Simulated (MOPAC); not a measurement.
# C7H5NS (benzothiazole): RM1

Aim: the vertical ionisation energy of C7H5NS (benzothiazole) at RM1, from 2 runs. 

Program for the calculation: MOPAC 23.2.5.

15 further runs of the same task are left out: 15 set aside as unsound or not needed.

## Step 1: The system as given

C7H5NS has 14 atoms, charge 0, and is taken as a singlet. As SMILES, `c1ccc2scnc2c1`. Geometry: optimised at RM1.

Bond lengths: C1–C2 1.399 Å, C2–C3 1.386 Å, C3–C4 1.386 Å, C4–S5 1.721 Å, S5–C6 1.763 Å, C6–N7 1.306 Å, C4–C8 1.411 Å, N7–C8 1.424 Å, C1–C9 1.385 Å, C8–C9 1.395 Å, C1–H10 1.095 Å, C2–H11 1.094 Å, C3–H12 1.093 Å, C6–H13 1.089 Å, C9–H14 1.094 Å. Some angles: C1–C2–C3 121.1°, C2–C1–C9 121.2°, C2–C3–C4 118.3°, C3–C4–S5 128.8°, C3–C4–C8 120.7°, S5–C4–C8 110.5°, C4–S5–C6 88.9°, S5–C6–N7 116.9°, C6–N7–C8 109.1°, C4–C8–N7 114.6°.

## Step 2: Vibrational wavenumbers at RM1

Contents of c7h5ns.mop:

```
SINGLET THERMO(200,600,200) FORCE RM1 AUX(PRECISION=9) THREADS=1
benzothiazole

C     -0.131100 +1    -1.876117 +1    -0.438643 +1
C      1.210553 +1    -1.541357 +1    -0.224525 +1
C      1.581350 +1    -0.247363 +1     0.106925 +1
C      0.587933 +1     0.711750 +1     0.222254 +1
S      0.739963 +1     2.379570 +1     0.616500 +1
C     -1.009962 +1     2.538045 +1     0.472652 +1
N     -1.676597 +1     1.459219 +1     0.159045 +1
C     -0.765150 +1     0.376050 +1     0.006892 +1
C     -1.133403 +1    -0.927478 +1    -0.326750 +1
H     -0.389726 +1    -2.907289 +1    -0.698969 +1
H      1.977393 +1    -2.316137 +1    -0.320853 +1
H      2.629954 +1     0.012839 +1     0.273913 +1
H     -1.478033 +1     3.505984 +1     0.644415 +1
H     -2.184534 +1    -1.180155 +1    -0.492284 +1
```

Command:

```console
$ mopac c7h5ns.mop
```

c7h5ns.out:

```text
MOPAC v23.2.5
RM1 CALCULATION RESULTS
[...]
           Empirical Formula: C7 H5 N S  =    14 atoms
      MOLECULAR POINT GROUP   :   Cs
[...]
 DIPOLE           X         Y         Z       TOTAL
 POINT-CHG.     1.801     0.007     0.001     1.801
 HYBRID        -0.513    -0.692    -0.000     0.861
 SUM            1.288    -0.685     0.000     1.459
          GRADIENT NORM =   0.16316
[...]
          ZERO POINT ENERGY      63.449 KCAL/MOL
[...]
 FREQUENCY           168.13         C  1 -- C  2         +17.0% (155.5%)      0.0%
[...]
 FREQUENCY           196.87         C  6 -- C  8         +13.1% (156.0%)      0.0%
[...]
 FREQUENCY          3060.73         C  1 -- H 10         +31.3% ( 56.7%)    100.0%
[...]
 FREQUENCY          3071.66         C  3 -- H 12         +46.0% ( 68.7%)    100.0%
[...]
 FREQUENCY          3078.22         C  9 -- H 14         +36.9% ( 61.5%)    100.0%
[...]
 FREQUENCY          3079.98         C  6 -- H 13         +88.4% ( 96.0%)    100.0%
[...]
   TEMP. (K)   PARTITION FUNCTION   H.O.F.    ENTHALPY  HEAT CAPACITY ENTROPY
                                   KCAL/MOL   CAL/MOLE    CAL/K/MOL  CAL/K/MOL
 298.00  VIB.     0.7926D+01                  2309.2802    19.9880    11.8631
         ROT.     0.4341D+06                   888.2803     2.9808    28.7767
         INT.     0.3441D+07                  3197.5605    22.9688    40.6398
         TRA.     0.1520D+28                  1480.4672     4.9680    40.6144
         TOT.                       50.831    4678.0277    27.9368    81.2541
 200.00  VIB.     0.2537D+01                   789.9013    11.0398     5.7992
         ROT.     0.2387D+06                   596.1613     2.9808    27.5880
[...]
           FORCE CONSTANT IN CARTESIAN COORDINATES (Millidynes/A)
    ATOM   CHEMICAL       X               Y               Z
   NUMBER   SYMBOL  FORCE CONSTANT  FORCE CONSTANT  FORCE CONSTANT
      1       C       10.838044       11.428648        2.306760
      2       C       10.827818       11.393630        2.299083
      3       C       11.543161       11.139733        2.276008
      4       C       10.202409        9.829829        1.972090
      5       S        4.139629        3.738982        0.488986
      6       C        6.560286       12.826997        1.814502
      7       N        9.013755        9.992106        1.158170
      8       C       10.849724       12.711593        2.455323
      9       C       11.513770       11.092230        2.275814
     10       H        1.857680        4.137901        0.366421
[...]
 * JOB ENDED NORMALLY *
[...]
```

Run time: 0.59 s. Hardware: 1 thread of Arm Neoverse N1, shared host.

## Step 3: The doublet cation: the energy at RM1

Contents of run.mop:

```
RM1 CHARGE=1 1SCF UHF DOUBLET DISP THREADS=1 AUX(PRECISION=6)
C7H5NS

C -0.131100 1 -1.876117 1 -0.438643 1
C 1.210553 1 -1.541357 1 -0.224525 1
C 1.581350 1 -0.247363 1 0.106925 1
C 0.587933 1 0.711750 1 0.222254 1
S 0.739963 1 2.379570 1 0.616500 1
C -1.009962 1 2.538045 1 0.472652 1
N -1.676597 1 1.459219 1 0.159045 1
C -0.765150 1 0.376050 1 0.006892 1
C -1.133403 1 -0.927478 1 -0.326750 1
H -0.389726 1 -2.907289 1 -0.698969 1
H 1.977393 1 -2.316137 1 -0.320853 1
H 2.629954 1 0.012839 1 0.273913 1
H -1.478033 1 3.505984 1 0.644415 1
H -2.184534 1 -1.180155 1 -0.492284 1
```

Command:

```console
$ mopac run.mop
```

run.out:

```text
MOPAC v23.2.5
RM1 CALCULATION RESULTS
[...]
           Empirical Formula: C7 H5 N S  =    14 atoms
      MOLECULAR POINT GROUP   :   Cs
[...]
     SCF FIELD WAS ACHIEVED
[...]
                              SUM =        249.56366 KCAL/MOL = FINAL HEAT OF FORMATION
          TOTAL ENERGY            =      -1335.47622 EV
          ELECTRONIC ENERGY       =      -6003.67728 EV
          CORE-CORE REPULSION     =       4668.20106 EV
          COSMO AREA              =        155.45 SQUARE ANGSTROMS
          COSMO VOLUME            =        153.18 CUBIC ANGSTROMS
          IONIZATION POTENTIAL    =         14.322197 EV
          ALPHA SOMO LUMO (EV)    =        -14.322 -5.199
          BETA  SOMO LUMO (EV)    =        -14.504 -8.142
          NO. OF ALPHA ELECTRONS  =         22
          NO. OF BETA  ELECTRONS  =         21
          MOLECULAR WEIGHT        =        135.1832         POINT GROUP:  Cs
[...]
                             CARTESIAN COORDINATES
   1    C       -0.131100000    -1.876117000    -0.438643000
   2    C        1.210553000    -1.541357000    -0.224525000
   3    C        1.581350000    -0.247363000     0.106925000
   4    C        0.587933000     0.711750000     0.222254000
   5    S        0.739963000     2.379570000     0.616500000
   6    C       -1.009962000     2.538045000     0.472652000
   7    N       -1.676597000     1.459219000     0.159045000
   8    C       -0.765150000     0.376050000     0.006892000
   9    C       -1.133403000    -0.927478000    -0.326750000
  10    H       -0.389726000    -2.907289000    -0.698969000
  11    H        1.977393000    -2.316137000    -0.320853000
  12    H        2.629954000     0.012839000     0.273913000
  13    H       -1.478033000     3.505984000     0.644415000
[...]
              NET ATOMIC CHARGES AND DIPOLE CONTRIBUTIONS
  ATOM NO.   TYPE          CHARGE      No. of ELECS.   s-Pop       p-Pop
    1          C           0.003454        3.9965     1.19664     2.79991
    2          C          -0.140400        4.1404     1.19385     2.94655
    3          C           0.174423        3.8256     1.18039     2.64519
    4          C          -0.496605        4.4966     1.23531     3.26129
    5          S           0.858308        5.1417     1.89136     3.25033
    6          C          -0.254599        4.2546     1.26781     2.98679
    7          N          -0.085862        5.0859     1.76779     3.31807
    8          C          -0.000884        4.0009     1.16723     2.83366
    9          C           0.074890        3.9251     1.19185     2.73326
   10          H           0.160874        0.8391     0.83913
   11          H           0.167544        0.8325     0.83246
   12          H           0.143901        0.8561     0.85610
[...]
 DIPOLE           X         Y         Z       TOTAL
 POINT-CHG.     3.221     0.613     0.472     3.313
 HYBRID        -0.437    -0.833    -0.234     0.969
 SUM            2.784    -0.219     0.238     2.803
[...]
                    (S**2)  =    0.888061
[...]
 * JOB ENDED NORMALLY *
[...]
```

It took 0.08 s on 1 thread of Arm Neoverse N1, shared host.

## Step 4: Results

Level: RM1.

| quantity | value |
| --- | --- |
| run 2, RM1: heat of formation | 50.8 kcal/mol |
| run 2, RM1: lowest harmonic wavenumber | 168 cm⁻¹ |
| run 2, RM1: highest harmonic wavenumber | 3080 cm⁻¹ |
| run 2, RM1: zero-point energy | 265.5 kJ/mol |
| doublet cation: total energy | -49.07785 Eh |
| doublet cation: HOMO energy (over α and β) | -14.32 eV |
| doublet cation: LUMO energy (over α and β) | -8.14 eV |
| doublet cation: heat of formation | 249.6 kcal/mol |
| doublet cation: ⟨S²⟩ | 0.888 |
| vertical ionisation energy (to the doublet cation) | 8.618 eV |

In words: Removing an electron at fixed nuclei costs 8.62 eV (831 kJ/mol). All 36 modes (run 2, RM1) are real, so the shape is a minimum at this level. ⟨S²⟩ (doublet cation) is 0.89 where a pure doublet has 0.75: the reference is spin-contaminated.
